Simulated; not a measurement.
# BeIr3: candidate structures, part 2 of 3

Aim: relax 2 candidate structures of BeIr3 by the same steps and rank them by energy.

DFT PBE, scalar-relativistic, plane waves, PAW.

### 6 Random kick, then relaxation (candidate A)

Atoms are moved at random (σ = 0.05 Å a coordinate) and the cell is strained at random by about 1.5 %.

The input, input.yaml:

```yaml
crystal:
  lattice:
    - [-0.0046601147, 2.9659271814, 3.007687153]
    - [2.9970682474, 2.9987022244, -0.0374351576]
    - [-2.9634754812, 6.0012468402, -3.0724195157]
  atoms:
    - { symbol: Be, position: [-0.0047080671, -0.0027448528, 0.0042192336] }
    - { symbol: Be, position: [0.4829325574, 0.510084965, 0.5080250497] }
    - { symbol: Ir, position: [0.7698121394, 0.7389128849, 0.7362464002] }
    - { symbol: Ir, position: [0.2641919608, 0.2738099407, 0.2414324263] }
    - { symbol: Ir, position: [0.3680662608, 0.3780252645, 0.8669519531] }
    - { symbol: Ir, position: [0.8639978102, 0.8415146466, 0.3804089336] }
    - { symbol: Ir, position: [0.1364979843, 0.1262324329, 0.6319855117] }
    - { symbol: Ir, position: [0.6192093542, 0.6341647182, 0.1307304918] }
basis:
  ecutwfc: 420
kpoints:
  mp_grid: { grid: [6, 6, 6] }
hamiltonian:
  xc: pbe
scf:
  occupations: { method: gaussian, width: 0.1 }
output:
  forces: true
  stress: true
  eigenvalues: true
relax:
  adjacent_minimum: "off"
  f_tol: 0.015
  max_steps: 120
  cell: { stress_tol: 0.15 }
```

Started as:

```console
> dft run input.yaml --threads 1 --pin off --max-ram 2560MiB --backend cpu --events-out ev --progress --plain --runs-dir out
```

Standard output:

```text
Warning: RAYON_NUM_THREADS=1 ignored (pool sized by the plan → 1); use --threads N
Engine: dft, aarch64-unknown-linux-gnu
Pseudopotentials: kind: paw
Pseudopotential: Be, paw, valence charge 2, recommended cutoff 420 eV (normal), Be.paw
Pseudopotential: Ir, paw, valence charge 17, recommended cutoff 420 eV (normal), Ir.paw
Functional definition: PBE
  parameter kappa = 0.804
  parameter beta = 0.06672455060314922
  exchange = pbe_x(kappa = kappa, mu = beta*pi^2/3)
  correlation = pbe_c(beta = beta)
Crystal: 8 atoms, lattice volume = 108.507 Å³
Basis set: ecut = 420 eV, 2123 PW (Γ), exchange–correlation on 60×60×100 points (8 copies of the dense FFT grid, shifted against one another)
Bands: 64, of which v1, the nominal top of the filled ones, is band 53 counted from 1 (52 counted from 0)
Symmetry: 1 space group operations
Space group: P1 (ITA 1), of the structure as read, at distance tolerance 4.8e-5 Å
k-points: 112 of 216 (time reversal used)
Non-local potential: Be, projectors of the file, l = 0: 2, l = 1: 2, l = 2: 1
Non-local potential: Ir, projectors of the file, l = 0: 3, l = 1: 2, l = 2: 2, l = 3: 1
PAW form: soft (Blöchl's): semilocal exchange-correlation on the pseudo side does not see the compensation charge
PAW one-centre angular grid: Be, 110 points (default); XC on 64 Gauss nodes
PAW one-centre angular grid: Ir, 590 points (default); XC on 64 Gauss nodes
Initial density: superposition of atomic densities (neutral atoms: chi_scale 0, normalization atom), corrected by the library's trained network
Initial wavefunctions: pseudopotential atomic-orbital guess
Functional: x = pbe(κ = 0.804, μ = 0.2195149727645171), c = pbe(β = 0.06672455060314922)
SCF iter   1: F=—  HF=-71795.124088 eV  |F-HF|=—  |Δ(HF+E_count)|=         —  Δρ=1.73e-2  dr2=4.17e-1  ethr=1.77e-3  ⟨swp⟩=5.2  Hψ=25545  notcnv=0  defer=17
preconditioner: auto → Kerker (q_TF=auto, 2.718 Å⁻¹)  [metal: Δε(μ)=0.003 eV  Ē_g=6.559 eV  σ=0.100 eV  W_gap=0.02  n_scr=32 (ndim 8)  ℏωp=27.1 eV  f_vac=0.000  D(μ)=10.55/eV (n_scr^D=130)]
SCF iter   2: F=—  HF=-71795.094839 eV  |F-HF|=—  |Δ(HF+E_count)|=   2.92e-2  Δρ=8.08e-3  dr2=1.00e-1  ethr=3.94e-4  ⟨swp⟩=1.0  Hψ=8288  notcnv=0  defer=26
SCF iter   3: F=—  HF=-71795.086558 eV  |F-HF|=—  |Δ(HF+E_count)|=   8.28e-3  Δρ=1.08e-3  dr2=8.52e-4  ethr=9.47e-5  ⟨swp⟩=1.1  Hψ=6866  notcnv=0  defer=26
SCF iter   4: F=—  HF=-71795.086551 eV  |F-HF|=—  |Δ(HF+E_count)|=   7.98e-6  Δρ=2.45e-4  dr2=1.50e-4  ethr=8.03e-7  ⟨swp⟩=2.2  Hψ=10239  notcnv=0  defer=26
SCF iter   5: F=—  HF=-71795.086542 eV  |F-HF|=—  |Δ(HF+E_count)|=   8.35e-6  Δρ=5.06e-5  dr2=4.32e-6  ethr=1.41e-7  ⟨swp⟩=1.0  Hψ=6854  notcnv=0  defer=26
SCF iter   6: F=—  HF=-71795.086551 eV  |F-HF|=—  |Δ(HF+E_count)|=   8.71e-6  Δρ=1.15e-5  dr2=2.64e-7  ethr=4.07e-9  ⟨swp⟩=2.4  Hψ=9831  notcnv=0  defer=26
SCF iter   7: F=-71795.086551 eV  HF=-71795.086551 eV  |F-HF|=1.25e-8  |Δ(HF+E_count)|=   2.42e-8  Δρ=2.94e-6  dr2=1.67e-8  ethr=9.43e-11  ⟨swp⟩=8.3  Hψ=24120  notcnv=0
SCF 1 converged in 7 iterations: F = -71795.086551 eV  dr2 = 1.67e-8
relax step   1: F+E_penalty+E_count = -71795.08655084 eV  Δ(F+E_penalty+E_count) = +0.000e0 eV  max|allowed force component| = 1.544e0 eV/Å  Δτ_max = 0.0000 Å  P = +4.962 GPa  Ω = 108.507 Å³  (7 SCF iters, dr2 threshold 1.00e-7 eV, accepted)
Crystal: 8 atoms, lattice volume = 110.797 Å³
Basis set: ecut = 420 eV, 2171 PW (Γ), exchange–correlation on 60×60×100 points (8 copies of the dense FFT grid, shifted against one another)
Initial density: handed on by an earlier stage of this run
Initial wavefunctions: those handed on with the density
iter 1 solved again at ethr=2.77e-4 eV; its pass at ethr=3.10e-3 eV (dr2=2.94e-1 eV) is discarded
SCF iter   1: F=—  HF=-71795.777398 eV  |F-HF|=—  |Δ(HF+E_count)|=         —  Δρ=1.96e-2  dr2=2.95e-1  ethr=2.77e-4  ⟨swp⟩=1.2  Hψ=31760  notcnv=0
preconditioner: auto → Kerker (q_TF=auto, 2.708 Å⁻¹)  [metal: Δε(μ)=0.002 eV  Ē_g=6.387 eV  σ=0.100 eV  W_gap=0.01  n_scr=32 (ndim 8)  ℏωp=26.9 eV  f_vac=0.000  D(μ)=11.19/eV (n_scr^D=136)]
SCF iter   2: F=—  HF=-71795.745907 eV  |F-HF|=—  |Δ(HF+E_count)|=   3.15e-2  Δρ=1.06e-2  dr2=9.91e-2  ethr=2.77e-4  ⟨swp⟩=1.0  Hψ=7168  notcnv=0
SCF iter   3: F=—  HF=-71795.729506 eV  |F-HF|=—  |Δ(HF+E_count)|=   1.64e-2  Δρ=1.17e-3  dr2=2.30e-3  ethr=9.35e-5  ⟨swp⟩=2.2  Hψ=10038  notcnv=0
SCF iter   4: F=—  HF=-71795.729126 eV  |F-HF|=—  |Δ(HF+E_count)|=   3.81e-4  Δρ=2.88e-4  dr2=1.01e-4  ethr=2.17e-6  ⟨swp⟩=2.2  Hψ=10039  notcnv=0
SCF iter   5: F=—  HF=-71795.729072 eV  |F-HF|=—  |Δ(HF+E_count)|=   5.36e-5  Δρ=6.28e-5  dr2=4.59e-6  ethr=9.57e-8  ⟨swp⟩=2.4  Hψ=10478  notcnv=0
SCF iter   6: F=-71795.729071 eV  HF=-71795.729072 eV  |F-HF|=9.96e-8  |Δ(HF+E_count)|=   4.09e-7  Δρ=1.49e-5  dr2=2.21e-7  ethr=7.55e-10  ⟨swp⟩=5.9  Hψ=26567  notcnv=0
SCF 2 converged in 6 iterations: F = -71795.729071 eV  dr2 = 2.21e-7
relax step   2: F+E_penalty+E_count = -71795.72907145 eV  Δ(F+E_penalty+E_count) = -6.425e-1 eV  max|allowed force component| = 6.411e-1 eV/Å  Δτ_max = 0.1196 Å  P = -3.475 GPa  Ω = 110.797 Å³  energy of the carried Pulay correction = -1.035e-3 eV  (6 SCF iters, dr2 threshold 8.00e-7 eV, accepted)
Crystal: 8 atoms, lattice volume = 109.776 Å³
Basis set: ecut = 420 eV, 2145 PW (Γ), exchange–correlation on 60×60×100 points (8 copies of the dense FFT grid, shifted against one another)
iter 1 solved again at ethr=1.95e-4 eV; its pass at ethr=3.10e-3 eV (dr2=2.06e-1 eV) is discarded
SCF iter   1: F=—  HF=-71796.281743 eV  |F-HF|=—  |Δ(HF+E_count)|=         —  Δρ=1.49e-2  dr2=2.05e-1  ethr=1.95e-4  ⟨swp⟩=1.2  Hψ=32067  notcnv=0
preconditioner: auto → Kerker (q_TF=auto, 2.712 Å⁻¹)  [metal: Δε(μ)=0.005 eV  Ē_g=6.499 eV  σ=0.100 eV  W_gap=0.03  n_scr=32 (ndim 8)  ℏωp=27.0 eV  f_vac=0.000  D(μ)=7.78/eV (n_scr^D=88)]
SCF iter   2: F=—  HF=-71796.260588 eV  |F-HF|=—  |Δ(HF+E_count)|=   2.12e-2  Δρ=7.92e-3  dr2=6.37e-2  ethr=1.93e-4  ⟨swp⟩=1.0  Hψ=7168  notcnv=0
SCF iter   3: F=—  HF=-71796.251092 eV  |F-HF|=—  |Δ(HF+E_count)|=   9.50e-3  Δρ=9.13e-4  dr2=1.13e-3  ethr=6.01e-5  ⟨swp⟩=2.2  Hψ=10348  notcnv=0
SCF iter   4: F=—  HF=-71796.250834 eV  |F-HF|=—  |Δ(HF+E_count)|=   2.57e-4  Δρ=1.83e-4  dr2=4.82e-5  ethr=1.07e-6  ⟨swp⟩=2.0  Hψ=9849  notcnv=0
SCF iter   5: F=—  HF=-71796.250804 eV  |F-HF|=—  |Δ(HF+E_count)|=   3.02e-5  Δρ=4.90e-5  dr2=2.85e-6  ethr=4.55e-8  ⟨swp⟩=2.1  Hψ=10000  notcnv=0
SCF iter   6: F=-71796.250804 eV  HF=-71796.250804 eV  |F-HF|=8.97e-8  |Δ(HF+E_count)|=   3.41e-7  Δρ=1.10e-5  dr2=1.64e-7  ethr=7.55e-10  ⟨swp⟩=5.5  Hψ=26378  notcnv=0
SCF 3 converged in 6 iterations: F = -71796.250804 eV  dr2 = 1.64e-7
relax step   3: F+E_penalty+E_count = -71796.25080384 eV  Δ(F+E_penalty+E_count) = -5.217e-1 eV  max|allowed force component| = 1.572e0 eV/Å  Δτ_max = 0.0685 Å  P = -1.357 GPa  Ω = 109.776 Å³  energy of the carried Pulay correction = -5.767e-4 eV  (6 SCF iters, dr2 threshold 8.00e-7 eV, accepted)
[... from here on, the SCF cycles and remarks between the steps are left out ...]
relax step   4: F+E_penalty+E_count = -71796.79652980 eV  Δ(F+E_penalty+E_count) = -5.457e-1 eV  max|allowed force component| = 1.142e0 eV/Å  Δτ_max = 0.0714 Å  P = +1.808 GPa  Ω = 108.224 Å³  energy of the carried Pulay correction = +1.294e-4 eV  (6 SCF iters, dr2 threshold 8.00e-7 eV, accepted)
relax step   5: F+E_penalty+E_count = -71797.20933188 eV  Δ(F+E_penalty+E_count) = -4.128e-1 eV  max|allowed force component| = 4.164e-1 eV/Å  Δτ_max = 0.0561 Å  P = +1.115 GPa  Ω = 107.705 Å³  energy of the carried Pulay correction = +3.676e-4 eV  (6 SCF iters, dr2 threshold 8.00e-7 eV, accepted)
relax step   6: F+E_penalty+E_count = -71797.66665183 eV  Δ(F+E_penalty+E_count) = -4.573e-1 eV  max|allowed force component| = 9.393e-1 eV/Å  Δτ_max = 0.0691 Å  P = -0.640 GPa  Ω = 107.182 Å³  energy of the carried Pulay correction = +6.088e-4 eV  (6 SCF iters, dr2 threshold 8.00e-7 eV, accepted)
relax step   7: F+E_penalty+E_count = -71797.90195005 eV  Δ(F+E_penalty+E_count) = -2.353e-1 eV  max|allowed force component| = 7.818e-1 eV/Å  Δτ_max = 0.0825 Å  P = +0.846 GPa  Ω = 105.607 Å³  energy of the carried Pulay correction = +1.343e-3 eV  (6 SCF iters, dr2 threshold 8.00e-7 eV, accepted)
relax step   8: F+E_penalty+E_count = -71797.38466291 eV  Δ(F+E_penalty+E_count) = +5.173e-1 eV  max|allowed force component| = 2.950e0 eV/Å  Δτ_max = 0.1956 Å  P = +8.926 GPa  Ω = 103.668 Å³  energy of the carried Pulay correction = +2.261e-3 eV  (6 SCF iters, dr2 threshold 8.00e-7 eV, rejected (line search))
relax step   9: F+E_penalty+E_count = -71798.03453293 eV  Δ(F+E_penalty+E_count) = -1.326e-1 eV  max|allowed force component| = 8.867e-2 eV/Å  Δτ_max = 0.0812 Å  P = +0.628 GPa  Ω = 105.775 Å³  energy of the carried Pulay correction = +1.264e-3 eV  (9 SCF iters, accepted)
relax step  10: F+E_penalty+E_count = -71798.03819782 eV  Δ(F+E_penalty+E_count) = -3.665e-3 eV  max|allowed force component| = 2.645e-2 eV/Å  Δτ_max = 0.0146 Å  P = -0.042 GPa  Ω = 105.988 Å³  energy of the carried Pulay correction = +1.164e-3 eV  (6 SCF iters, dr2 threshold 8.00e-7 eV, accepted)
relax step  11: F+E_penalty+E_count = -71798.03809619 eV  Δ(F+E_penalty+E_count) = +1.016e-4 eV  max|allowed force component| = 2.431e-2 eV/Å  Δτ_max = 0.0071 Å  P = -0.004 GPa  Ω = 105.976 Å³  energy of the carried Pulay correction = +1.170e-3 eV  (6 SCF iters, dr2 threshold 4.37e-8 eV, rejected (line search))
relax step  12: F+E_penalty+E_count = -71798.03837072 eV  Δ(F+E_penalty+E_count) = -1.729e-4 eV  max|allowed force component| = 2.212e-3 eV/Å  Δτ_max = 0.0036 Å  P = +0.021 GPa  Ω = 105.969 Å³  energy of the carried Pulay correction = +1.173e-3 eV  (6 SCF iters, accepted)
Basis set: ecut = 420 eV, 2075 PW (Γ), exchange–correlation on 64×54×96 points (8 copies of the dense FFT grid, shifted against one another)
Initial wavefunctions: pseudopotential atomic-orbital guess (no wavefunctions were taken with the density)
iter 1 solved again at ethr=1.23e-6 eV; its pass at ethr=3.10e-3 eV (dr2=1.31e-3 eV) is discarded
SCF iter   1: F=—  HF=-71798.177240 eV  |F-HF|=—  |Δ(HF+E_count)|=         —  Δρ=2.25e-3  dr2=1.04e-3  ethr=1.23e-6  ⟨swp⟩=2.8  Hψ=40120  notcnv=0
preconditioner: auto → Kerker (q_TF=auto, 2.728 Å⁻¹)  [metal: Δε(μ)=0.002 eV  Ē_g=6.800 eV  σ=0.100 eV  W_gap=0.01  n_scr=30 (ndim 8)  ℏωp=27.5 eV  f_vac=0.000  D(μ)=4.87/eV (n_scr^D=36)]
SCF iter   2: F=—  HF=-71798.178080 eV  |F-HF|=—  |Δ(HF+E_count)|=   8.40e-4  Δρ=1.17e-3  dr2=2.36e-4  ethr=9.80e-7  ⟨swp⟩=2.0  Hψ=13068  notcnv=0
SCF iter   3: F=—  HF=-71798.178443 eV  |F-HF|=—  |Δ(HF+E_count)|=   3.63e-4  Δρ=1.22e-4  dr2=4.86e-6  ethr=2.23e-7  ⟨swp⟩=2.0  Hψ=13100  notcnv=0
SCF iter   4: F=—  HF=-71798.178362 eV  |F-HF|=—  |Δ(HF+E_count)|=   8.04e-5  Δρ=9.69e-6  dr2=4.17e-8  ethr=4.59e-9  ⟨swp⟩=2.0  Hψ=10353  notcnv=0
SCF iter   5: F=—  HF=-71798.178362 eV  |F-HF|=—  |Δ(HF+E_count)|=   2.07e-8  Δρ=1.45e-6  dr2=1.03e-9  ethr=3.93e-11  ⟨swp⟩=2.6  Hψ=12568  notcnv=0
SCF iter   6: F=-71798.178362 eV  HF=-71798.178362 eV  |F-HF|=0.00e0  |Δ(HF+E_count)|=  3.49e-10  Δρ=2.41e-7  dr2=3.36e-11  ethr=1.00e-12  ⟨swp⟩=4.1  Hψ=21117  notcnv=0
SCF 13 converged in 6 iterations: F = -71798.178362 eV  dr2 = 3.36e-11
relax step  13: F+E_penalty+E_count = -71798.17836247 eV  Δ(F+E_penalty+E_count) = -1.400e-1 eV  max|allowed force component| = 2.257e-3 eV/Å  Δτ_max = 0.0000 Å  P = +2.270 GPa  Ω = 105.969 Å³  stress off target by 6.25e0 GPa  SCF on the basis re-selected at this cell (its energy is not comparable with the rows above)  (6 SCF iters)
basis re-selected at this cell: Δ(F+E_penalty+E_count) = -1.400e-1 eV, ΔP = +2.249 GPa vs the last step (what re-selecting the basis moved, of the pressure what is left beyond the Pulay correction that the steps carried, after the strain that the cell walked since its last selection, with what the two solves' SCF thresholds leave and, on support functions, any second-order correction that the steps lacked; it is no measure of the basis error at this ecutwfc). The dense FFT grid was sized anew with the basis: this SCF ran on 32×27×48 points, the steps before it on 30×30×50, so part of this shift can come from that change (see relax.cell in the input reference). This SCF's stress stands 6.25e0 GPa from its target on what of the cell is left free (relax.cell.stress_tol is 1.50e-1 GPa) and its largest allowed force component is 2.26e-3 eV/Å (relax.f_tol is 1.50e-2 eV/Å): not within both, so this SCF does not close the relaxation
Crystal: 8 atoms, lattice volume = 106.736 Å³
Basis set: ecut = 420 eV, 2099 PW (Γ), exchange–correlation on 64×54×96 points (8 copies of the dense FFT grid, shifted against one another)
iter 1 solved again at ethr=8.35e-7 eV; its pass at ethr=3.10e-3 eV (dr2=8.85e-4 eV) is discarded
SCF iter   1: F=—  HF=-71798.216698 eV  |F-HF|=—  |Δ(HF+E_count)|=         —  Δρ=1.60e-3  dr2=8.71e-4  ethr=8.35e-7  ⟨swp⟩=2.0  Hψ=35400  notcnv=0
preconditioner: auto → Kerker (q_TF=auto, 2.725 Å⁻¹)  [metal: Δε(μ)=0.019 eV  Ē_g=6.750 eV  σ=0.100 eV  W_gap=0.11  n_scr=30 (ndim 8)  ℏωp=27.4 eV  f_vac=0.000  D(μ)=5.09/eV (n_scr^D=44)]
SCF iter   2: F=—  HF=-71798.216696 eV  |F-HF|=—  |Δ(HF+E_count)|=   2.09e-6  Δρ=8.89e-4  dr2=2.85e-4  ethr=8.22e-7  ⟨swp⟩=1.0  Hψ=7168  notcnv=0
SCF iter   3: F=—  HF=-71798.216621 eV  |F-HF|=—  |Δ(HF+E_count)|=   7.53e-5  Δρ=7.08e-5  dr2=5.48e-6  ethr=2.69e-7  ⟨swp⟩=2.3  Hψ=9879  notcnv=0
iter 4 did not close the SCF: its close was put off for the readings that it lacked (scf_convergence_deferred on its scf_iter line)
SCF iter   4: F=-71798.216620 eV  HF=-71798.216620 eV  |F-HF|=1.65e-7  |Δ(HF+E_count)|=   8.22e-7  Δρ=1.43e-5  dr2=2.89e-7  ethr=5.17e-9  ⟨swp⟩=2.1  Hψ=9894  notcnv=0
iter 5 did not close the SCF: its close was put off for the readings that it lacked (scf_convergence_deferred on its scf_iter line)
SCF iter   5: F=-71798.216620 eV  HF=-71798.216620 eV  |F-HF|=4.58e-9  |Δ(HF+E_count)|=   7.43e-8  Δρ=3.29e-6  dr2=1.11e-8  ethr=2.72e-10  ⟨swp⟩=2.0  Hψ=10163  notcnv=0
```

Run time: 14 min. Hardware: 1 thread of Arm Neoverse V2, shared host.

Time ran out before the run ended; nothing from it is used below.

### 7 Candidate B: Cu3Au (L1_2) type (Pm-3m, No. 221)

It takes space group Pm-3m (No. 221, cubic). The conventional cell has a = 3.602 Å, b = 3.602 Å, c = 3.602 Å, α = 90.00°, β = 90.00°, γ = 90.00°. Be (site symmetry m-3m) has 12 Ir at 2.55 Å as nearest neighbours. Ir (site symmetry 4/mmm) is surrounded by 4 Be at 2.55 Å and 8 Ir at 2.55 Å.

```cif
data_structure
_symmetry_space_group_name_H-M 'P 1'
_symmetry_Int_Tables_number 1
_cell_length_a 3.6022
_cell_length_b 3.6022
_cell_length_c 3.6022
_cell_angle_alpha 90.000
_cell_angle_beta 90.000
_cell_angle_gamma 90.000
_cell_volume 46.74
loop_
_atom_site_label
_atom_site_type_symbol
_atom_site_fract_x
_atom_site_fract_y
_atom_site_fract_z
_atom_site_occupancy
Be1 Be 0.00000 0.00000 0.00000 1
Ir1 Ir 0.00000 0.50000 0.50000 1
Ir2 Ir 0.50000 0.00000 0.50000 1
Ir3 Ir 0.50000 0.50000 0.00000 1
```

### 8 Probe: one point at the start (candidate B)

The input, input.yaml:

```yaml
crystal:
  lattice:
    - [3.6022269133, 0.0, 0.0]
    - [0.0, 3.6022269133, 0.0]
    - [0.0, 0.0, 3.6022269133]
  atoms:
    - { symbol: Be, position: [0.0, 0.0, 0.0] }
    - { symbol: Ir, position: [0.0, 0.5, 0.5] }
    - { symbol: Ir, position: [0.5, 0.0, 0.5] }
    - { symbol: Ir, position: [0.5, 0.5, 0.0] }
basis:
  ecutwfc: 420
kpoints:
  mp_grid: { grid: [6, 6, 6] }
hamiltonian:
  xc: pbe
scf:
  occupations: { method: gaussian, width: 0.1 }
  lower_state_search: "off"
output:
  forces: true
  stress: true
  eigenvalues: true
```

Started as:

```console
> dft run input.yaml --threads 1 --pin off --max-ram 2560MiB --backend cpu --events-out ev --progress --plain --runs-dir out
```

Standard output (excerpt; [...] marks lines left out):

```text
Warning: RAYON_NUM_THREADS=1 ignored (pool sized by the plan → 1); use --threads N
[...]
[... 4 set-up lines as earlier in the session ...]
[...]
Crystal: 4 atoms, lattice volume = 46.743 Å³
[...]
--- Forces (eV/Å), atoms counted from 1 ---
  atom   1  Be    -0.00000000     0.00000000    -0.00000000
  atom   2  Ir     0.00000000    -0.00000000    -0.00000000
  atom   3  Ir    -0.00000000    -0.00000000    -0.00000000
  atom   4  Ir     0.00000000    -0.00000000     0.00000000
[...]
--- Stress (GPa, compression-positive) ---
       56.810689      -0.000000       0.000000
        0.000000      56.810689       0.000000
        0.000000       0.000000      56.810689
  P = ⅓ Tr σ = 56.8107 GPa (568.107 kbar)
--- Band table (eV; the first three rows and the last of 20) ---
[...]
```

Wall time 1.4 s (1 thread of Arm Neoverse V2, shared host); peak memory 0.29 GiB.

Read-out: pressure 56.8 GPa, largest force 0.00 eV/Å, gap on this mesh none (metal). Stress or forces are large, so a loose relaxation on a coarse mesh comes first.

(Continued in part 3 of 3.)
